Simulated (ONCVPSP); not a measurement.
# An ONCV potential for copper, from input to tests

Do these settings give a usable potential? It is generated, then checked for transferability, scattering, ghosts and hardness.

Method: ONCVPSP 4.0.1.1 (patched build), LDA (Perdew-Wang 92), scalar-relativistic.

## Step 1: Starting point

Typed settings, in words:

```json
{
 "element": "copper (Cu, Z = 29)",
 "type": "optimised norm-conserving Vanderbilt (ONCV)",
 "frozen core": "[Ne]",
 "valence charge": "19",
 "reference configuration": "3s2 3p6 3d10 4s0.75 4p0.25",
 "partial waves": "3s+4s: rc 1.00 bohr, ncon 3, nbas 7, qcut 15.5 1/bohr, 2 projectors; 3p+4p: rc 1.25 bohr, ncon 4, nbas 7, qcut 9 1/bohr, 3 projectors, debl 1.6 Ha; 3d: rc 0.90 bohr, ncon 4, nbas 9, qcut 19.4 1/bohr, 1 projector",
 "local potential": "polynomial inside 0.80 bohr (lpopt 3, dvloc0 0 Ha)",
 "core correction": "Teter function, fcfact 3.5, rcfact 1.75"
}
```

The nodes and maxima of the atom's own shells, from an earlier all-electron run, set the scale for the radii.

All-electron outer shells of the reference configuration (LDA (PZ), scalar-relativistic, ld1.x):

```csv
shell,level (eV),outermost node (bohr),outermost maximum (bohr)
2s,-1060.95,0.07,0.20
2p,-916.99,–,0.16
3s,-114.73,0.29,0.61
3p,-72.62,0.26,0.62
3d,-5.90,–,0.60
4s,-5.29,0.89,2.24
4p,-1.14,0.97,3.43
```

## Step 2: Generating the potential

Input file Cu.dat:

```
# ATOM AND REFERENCE CONFIGURATION
# atsym  z   nc   nv     iexc    psfile
  Cu 29.00    3    5  -001012      upf
#
#   n    l    f
    1    0    2.00
    2    0    2.00
    2    1    6.00
    3    0    2.00
    3    1    6.00
    3    2   10.00
    4    0    0.75
    4    1    0.25
#
# PSEUDOPOTENTIAL AND OPTIMIZATION
# lmax
    2
#
#   l,   rc,      ep,       ncon, nbas, qcut
    0    1.00    0.00    3    7   15.50
    1    1.25    0.00    4    7    9.00
    2    0.90    0.00    4    9   19.40
#
# LOCAL POTENTIAL
# lloc, lpopt,  rc(5),   dvloc0
    4    3    0.80    0.00
#
# VANDERBILT-KLEINMAN-BYLANDER PROJECTORs
# l, nproj, debl
    0    2    2.90
    1    3    1.60
    2    1    3.90
#
# MODEL CORE CHARGE
# icmod, fcfact, rcfact
    3    3.50    1.75
#
# LOG DERIVATIVE ANALYSIS
# epsh1, epsh2, depsh
   -6.00    5.00    0.04
#
# OUTPUT GRID
# rlmax, drl
    6.00    0.01
#
# TEST CONFIGURATIONS
# ncnf
    4
# nvcnf
#   n    l    f
    5
    3    0    2.00
    3    1    6.00
    3    2   10.00
    4    0    1.00
    4    1    0.00
#
    5
    3    0    2.00
    3    1    6.00
    3    2   10.00
    4    0    0.00
    4    1    0.00
#
    5
    3    0    2.00
    3    1    6.00
    3    2    9.00
    4    0    0.00
    4    1    0.00
#
    5
    3    0    2.00
    3    1    6.00
    3    2    9.00
    4    0    1.00
    4    1    1.00
#
```

Started as:

```console
$ oncvpsp.x < Cu.dat > Cu.out
```

Output in Cu.out (without the consistency checks and plot data):

```text
ONCVPSP  (Optimized Norm-Conservinng Vanderbilt PSeudopotential)
scalar-relativistic version 4.0.1.1, modified

#   n    l    f        energy (Ha)
    1    0    2.00    -3.2464137E+02
    2    0    2.00    -3.8988751E+01
    2    1    6.00    -3.3698163E+01
    3    0    2.00    -4.2164253E+00
    3    1    6.00    -2.6687512E+00
    3    2   10.00    -2.1704459E-01
    4    0    0.75    -1.9406681E-01
    4    1    0.25    -4.1681010E-02

Reference configufation results
  iterations    32
  all-electron total energy (Ha)   -1.65222584D+03

Begin loop to  construct optimized pseudo wave functions
and semi-local pseudopoentials for all angular momenta

Calculating optimized projector #   1

 for l=   0

    Fraction of norm inside rc  0.861990
    Optimizing pswf for qcut=  15.50 a_B^-1,  ecut= 120.05 Ha
    Residual kinetic energy error=  2.82D-08 Ha

    Energy error per electron        Cutoff
         Ha          eV             Ha
         0.01000     0.27211       59.22
         0.00100     0.02721       75.10
         0.00010     0.00272       88.34
         0.00001     0.00027       99.25

Calculating optimized projector #   2

 for l=   0

    Fraction of norm inside rc  0.023992
    Optimizing pswf for qcut=  15.50 a_B^-1,  ecut= 120.05 Ha
    Residual kinetic energy error=  3.06D-09 Ha

    Energy error per electron        Cutoff
         Ha          eV             Ha
         0.01000     0.27211       37.61
         0.00100     0.02721       58.40
         0.00010     0.00272       74.87
         0.00001     0.00027       88.50

   Wellstate for l =  1  n =  5
     eigenvalue =   1.5583
     asymptotic potential =   2.0583
     half-point radius =  3.3496

Calculating optimized projector #   1

 for l=   1

    Fraction of norm inside rc  0.929814
    Optimizing pswf for qcut=   9.00 a_B^-1,  ecut=  40.54 Ha
    Residual kinetic energy error=  2.83D-04 Ha

    Energy error per electron        Cutoff
         Ha          eV             Ha
         0.01000     0.27211       30.48
         0.00100     0.02721       37.02
         0.00010     0.00272       59.18
         0.00001     0.00027       97.83

Calculating optimized projector #   2

 for l=   1

    Fraction of norm inside rc  0.009339
    Optimizing pswf for qcut=   9.00 a_B^-1,  ecut=  40.54 Ha
    Residual kinetic energy error=  1.22D-05 Ha

    Energy error per electron        Cutoff
         Ha          eV             Ha
         0.01000     0.27211       16.73
         0.00100     0.02721       26.71
         0.00010     0.00272       34.59
         0.00001     0.00027       41.36

Calculating optimized projector #   3

 for l=   1

    Fraction of norm inside rc  0.054394
    Optimizing pswf for qcut=   9.00 a_B^-1,  ecut=  40.54 Ha
    Residual kinetic energy error=  1.15D-04 Ha

    Energy error per electron        Cutoff
         Ha          eV             Ha
         0.01000     0.27211       25.56
         0.00100     0.02721       34.07
         0.00010     0.00272       40.96
         0.00001     0.00027       60.92

Calculating optimized projector #   1

 for l=   2

    Fraction of norm inside rc  0.527800
    Optimizing pswf for qcut=  19.40 a_B^-1,  ecut= 188.11 Ha
    Residual kinetic energy error=  1.44D-05 Ha

    Energy error per electron        Cutoff
         Ha          eV             Ha
         0.01000     0.27211      105.30
         0.00100     0.02721      129.01
         0.00010     0.00272      148.92
         0.00001     0.00027      459.40

Construct Vanderbilt / Kleinmman-Bylander projectors

B matrix Hermiticity error, ll=   0
   1   2    4.4987E-04

  Orthonormal projector coefficients  2.3036E+01  1.1816E+00

B matrix Hermiticity error, ll=   1
   1   2    1.3876E-04
   1   3   -5.0111E-04
   2   3    2.6967E-05

  Orthonormal projector coefficients -5.5338E+00  3.5730E+00 -1.0209E+00

Model core correction analysis
  based on d2Exc/dn_idn_j

d2excae - all-electron derivatives

   -4.109290D-02   -3.846143D-02   -2.748053D-02   -1.838206D-03
   -4.896433D-04
   -3.846154D-02   -3.696650D-02   -2.699671D-02   -2.258215D-03
   -5.859986D-04
   -2.748080D-02   -2.699688D-02   -2.418080D-02   -7.632474D-03
   -2.915027D-03
   -1.838201D-03   -2.258147D-03   -7.629376D-03   -3.388705D-02
   -2.535367D-02
   -4.896498D-04   -5.859998D-04   -2.911335D-03   -2.525563D-02
   -4.297994D-02

d2excps - pseudofunction derivatives with no core correction

   -4.360226D-02   -4.112791D-02   -3.137212D-02   -1.983476D-03
   -5.405061D-04
   -4.112801D-02   -3.916105D-02   -3.040532D-02   -2.383353D-03
   -6.211572D-04
   -3.137240D-02   -3.040550D-02   -2.659349D-02   -7.821901D-03
   -2.970584D-03
   -1.983475D-03   -2.383289D-03   -7.818807D-03   -3.389360D-02
   -2.535544D-02
   -5.405139D-04   -6.211593D-04   -2.966893D-03   -2.525740D-02
   -4.297934D-02

rms 2nd derivative error    1.842170E-03

rmatch, rhocmatch    0.3479   82.6535

Teter function model core charge with specified parameters

d2excps - pseudofunction derivatives with core correction

   -3.837016D-02   -3.635577D-02   -2.741485D-02   -1.736624D-03
   -4.657774D-04
   -3.635582D-02   -3.479021D-02   -2.677517D-02   -2.157007D-03
   -5.523902D-04
   -2.741504D-02   -2.677530D-02   -2.350479D-02   -7.629952D-03
   -2.912525D-03
   -1.736612D-03   -2.156933D-03   -7.626852D-03   -3.388138D-02
   -2.535176D-02
   -4.657816D-04   -5.523896D-04   -2.908832D-03   -2.525372D-02
   -4.297823D-02

rms 2nd derivative error    9.300708E-04

Pseudoatom total energy -196.856796

Diagnostic tests using Vanderbilt-Kleinman-Bylander pseudopotentials
  1 or more projectors used as specified by nproj input data

   l    rcore       rmatch      e in        delta e   norm test  slope test

   0   1.0029254   1.0333764  -4.2164253   0.0000063   1.0002273   1.0002386
   0   1.0029254   1.0333764  -0.1940668   0.0000106   1.0001196   1.0000846

   1   1.2513936   1.2893886  -2.6687512  -0.0000203   1.0002081   1.0002071
   1   1.2513936   1.2893886  -0.0416810   0.0000018   1.0000492   1.0000574
   1   1.2513936   1.2893886   1.5583190   0.0000126   1.0003302   1.0003302

   2   0.9005441   0.9278866  -0.2170446   0.0000096   1.0000066   1.0000076

 Testing for bound ghosts
   n   l    E NL Schr. Eq   E Basis Diag.   E Cutoff

   1   0       -4.216419       -4.216364    188.02
   2   0       -0.194056        0.236489    188.02

   2   1       -2.668772       -2.668759    194.12
   3   1       -0.041679        0.289080    194.12

   3   2       -0.217035       -0.175736    424.15

 Testing for highly-localized positive-energy ghosts
       l    <radius>/rc     E Basis Diag.   E Cutoff

Test configuration 0

   n   l     f        eae           eps        diff
   1   0  2.0000 -324.64137415
   2   0  2.0000  -38.98875082
   2   1  6.0000  -33.69816332
   3   0  2.0000   -4.21642526   -4.21641892    6.33D-06
   3   1  6.0000   -2.66875118   -2.66877151   -2.03D-05
   3   2 10.0000   -0.21704459   -0.21703504    9.55D-06
   4   0  0.7500   -0.19406681   -0.19405626    1.06D-05
   4   1  0.2500   -0.04168101   -0.04167920    1.81D-06

    Total energies and differences
      AE_ref= -1.65222584D+03  AE_tst= -1.65222584D+03  dif=  0.00D+00
      PS_ref= -1.96856796D+02  PS_tst= -1.96856796D+02  dif= -3.67D-12
      PSP excitation error=  3.67D-12

Test configuration 1

psatom: WARNING lschvkbb convergence error n,l,iter=   3   2  33
ea(ii),et,emin,emax -2.144109E-01 -1.929698E-01 -1.929698E-01 -1.929698E-01
run_config: WARNING for fully non-local PS atom, stg. 1
 WARNING no output for configuration 2

Test configuration 2

   n   l     f        eae           eps        diff
   1   0  2.0000 -324.93950587
   2   0  2.0000  -39.27851046
   2   1  6.0000  -33.98869132
   3   0  2.0000   -4.51415194   -4.51381438    3.38D-04
   3   1  6.0000   -2.96742625   -2.96725422    1.72D-04
   3   2 10.0000   -0.51474213   -0.51471895    2.32D-05

    Total energies and differences
      AE_ref= -1.65222584D+03  AE_tst= -1.65195377D+03  dif=  2.72D-01
      PS_ref= -1.96856796D+02  PS_tst= -1.96584762D+02  dif=  2.72D-01
      PSP excitation error=  2.80D-05

Test configuration 3

psatom: WARNING lschvkbb convergence error n,l,iter=   3   1   3
ea(ii),et,emin,emax -4.167920E-02 -4.584712E-02 -4.584712E-02 -4.584712E-02
run_config: WARNING for fully non-local PS atom, stg. 1
 WARNING no output for configuration 4

Test configuration 4

   n   l     f        eae           eps        diff
   1   0  2.0000 -324.88816512
   2   0  2.0000  -39.25427274
   2   1  6.0000  -33.96159355
   3   0  2.0000   -4.46515840   -4.46594783   -7.89D-04
   3   1  6.0000   -2.91295545   -2.91347253   -5.17D-04
   3   2  9.0000   -0.43497308   -0.43503959   -6.65D-05
   4   0  1.0000   -0.27092624   -0.27093144   -5.20D-06
   4   1  1.0000   -0.08295771   -0.08295672    9.90D-07

    Total energies and differences
      AE_ref= -1.65222584D+03  AE_tst= -1.65200840D+03  dif=  2.17D-01
      PS_ref= -1.96856796D+02  PS_tst= -1.96639369D+02  dif=  2.17D-01
      PSP excitation error=  3.93D-06
```

It took 3.7 s on 1 thread of Neoverse-V2, shared host.

All-electron and pseudo partial waves u(r) = r·R(r), from the program's wave files:

```csv
r (bohr),3p AE,3p PS,3d AE,3d PS
0.062,-0.4265,0.0319,0.0342,0.0096
0.125,-0.6559,0.1254,0.1655,0.0716
0.188,-0.4621,0.2694,0.3499,0.2106
0.250,-0.0698,0.4442,0.5335,0.4078
0.312,0.3489,0.6332,0.6908,0.6220
0.375,0.7098,0.8202,0.8130,0.8092
0.438,0.9732,0.9847,0.8966,0.9353
0.500,1.1367,1.1113,0.9455,0.9956
0.562,1.2204,1.1952,0.9679,1.0081
0.625,1.2419,1.2338,0.9699,0.9929
0.688,1.2176,1.2281,0.9569,0.9662
0.750,1.1640,1.1859,0.9340,0.9364
0.812,1.0923,1.1171,0.9045,0.9048
0.875,1.0093,1.0301,0.8705,0.8705
0.938,0.9224,0.9361,0.8343,0.8343
1.000,0.8370,0.8441,0.7977,0.7977
1.062,0.7545,0.7571,0.7612,0.7612
1.125,0.6753,0.6758,0.7247,0.7247
1.188,0.6018,0.6017,0.6893,0.6893
1.250,0.5352,0.5351,0.6557,0.6557
1.312,0.4746,0.4745,0.6234,0.6234
1.375,0.4190,0.4189,0.5922,0.5922
1.438,0.3692,0.3691,0.5624,0.5624
1.500,0.3252,0.3252,0.5347,0.5347
1.562,0.2862,0.2861,0.5083,0.5083
1.625,0.2509,0.2508,0.4830,0.4830
```

Densities times 4π (e/bohr³); a dash where the program caps the true core:

```csv
r (bohr),pseudo valence,true core,model core
0.062,3.29,–,279.9
0.188,28.83,–,213.4
0.312,73.04,152.6,123.3
0.438,87.62,16.97,51.17
0.562,69.82,1.798,14.65
0.688,45.77,0.1786,2.364
0.812,27.56,0.01829,0.1367
0.938,15.74,0.001822,0.001464
1.062,9.086,0.0001918,0.00461
1.188,5.35,1.974e-05,0.0001172
1.312,3.288,2.133e-06,0.0002628
1.438,2.085,2.384e-07,8.078e-05
1.562,1.383,0,9.096e-06
```

## Step 3: The configuration tests of the same run

2 tests gave no usable energy difference (3s2 3p6 3d10 4s1 4p0; 3s2 3p6 3d9 4s0 4p0).

The tests as a table, with energies relative to 3s2 3p6 3d10 4s0.75 4p0.25.

```tsv
valence configuration	charge	ΔE all-electron (eV)	error AE − PS (meV)
3s2 3p6 3d10 4s0 4p0	+1	7.403	+0.8
3s2 3p6 3d9 4s1 4p1	0	5.917	+0.1
```

## Step 4: Does it scatter like the atom?

Taken from the files of the generation run. The phase is arctan(r·R′/R) of the radial function R, unwrapped, with energies in Ha. A pole is an energy at which the radial function vanishes at the test radius. The pseudo phase is shifted by a multiple of π to meet the all-electron one at the reference energy. Levels narrower than the energy grid can be missing from the poles. The last column is the largest difference on the grid between −0.5 and +0.5 Ha.

| channel | radius (bohr) | reference (Ha) | poles AE | poles PS | window around the reference with phases within 0.05 rad (Ha) | largest difference near zero (rad) |
| --- | --- | --- | --- | --- | --- | --- |
| s | 1.01 | -0.19 | -2.19 | -2.19 | the whole range | 0.000 |
| p | 1.27 | -0.04 | -1.99 | -1.99 | the whole range | 0.000 |
| d | 0.91 | -0.22 | 2.86 | 2.95 | the whole range | 0.001 |

Phases (rad) along the scan:

```csv
E (Ha),d AE,d PS,p AE,p PS
-5.96,1.062,1.065,1.186,1.186
-5.40,1.014,1.018,1.131,1.131
-4.84,0.954,0.958,1.041,1.041
-4.28,0.874,0.879,0.867,0.867
-3.72,0.765,0.771,0.403,0.403
-3.16,0.610,0.616,-0.708,-0.708
-2.60,0.384,0.391,-1.332,-1.332
-2.04,0.065,0.072,-1.558,-1.558
-1.48,-0.322,-0.318,-1.679,-1.679
-0.92,-0.686,-0.685,-1.766,-1.766
-0.36,-0.962,-0.962,-1.846,-1.846
0.20,-1.154,-1.154,-1.931,-1.931
0.76,-1.289,-1.288,-2.037,-2.037
1.32,-1.389,-1.386,-2.184,-2.184
1.88,-1.466,-1.462,-2.411,-2.411
2.44,-1.529,-1.523,-2.775,-2.775
3.00,-1.583,-1.575,-3.278,-3.278
3.56,-1.632,-1.620,-3.741,-3.741
4.12,-1.677,-1.662,-4.045,-4.045
4.68,-1.722,-1.703,-4.231,-4.231
```

## Step 5: Convergence and ghost test

From the same output: the cutoffs (Ha) at which the residual kinetic energy of the hardest occupied pseudo-wave falls to 1 and 0.1 mHa per electron are 129 Ha and 149 Ha.

The program's own ghost test: no bound ghost flagged; no localised positive-energy state flagged.

Cutoff (Ha) at which the first wave of each channel reaches a given error (Ha per electron):

```csv
error,s,p,d
1.0e-02,59.2,30.5,105.3
3.2e-03,67.5,33.8,117.9
1.0e-03,75.1,37.0,129.0
3.2e-04,82.0,40.2,138.7
1.0e-04,88.3,59.2,148.9
3.2e-05,94.1,88.7,159.6
1.0e-05,99.3,97.8,459.4
```

## Step 6: Results

```
                                                quantity                                                  value
  cutoffs for 1 and 0.1 mHa per electron, occupied waves                                      129 Ha and 149 Ha
                                            bound ghosts                                             none found
                                          GHOST(+) flags                                     none at low energy
                            largest test error (AE − PS)  +0.8 meV, for 3s2 3p6 3d10 4s0 4p0 (2 tests unsolved)
largest phase difference near zero energy, channels read                                              0.001 rad
 rms error of d²Exc/dn², without and with the model core                                      1.84 and 0.93 mHa
```

**Reading.** By total energies transferability is very good where solved: the largest error is 0.8 meV on 7.4 eV, for 3s2 3p6 3d10 4s0 4p0. Of the tests 2 gave no usable energy difference, which is a warning in itself. The potential is very hard: the looser tolerance needs 129 Ha. At the looser tolerance the 3d wave is the slowest; 3s needs 75 Ha. It is free of bound ghosts as far as tested. Near zero energy the phases of the channels with partial waves agree within 0.001 rad.
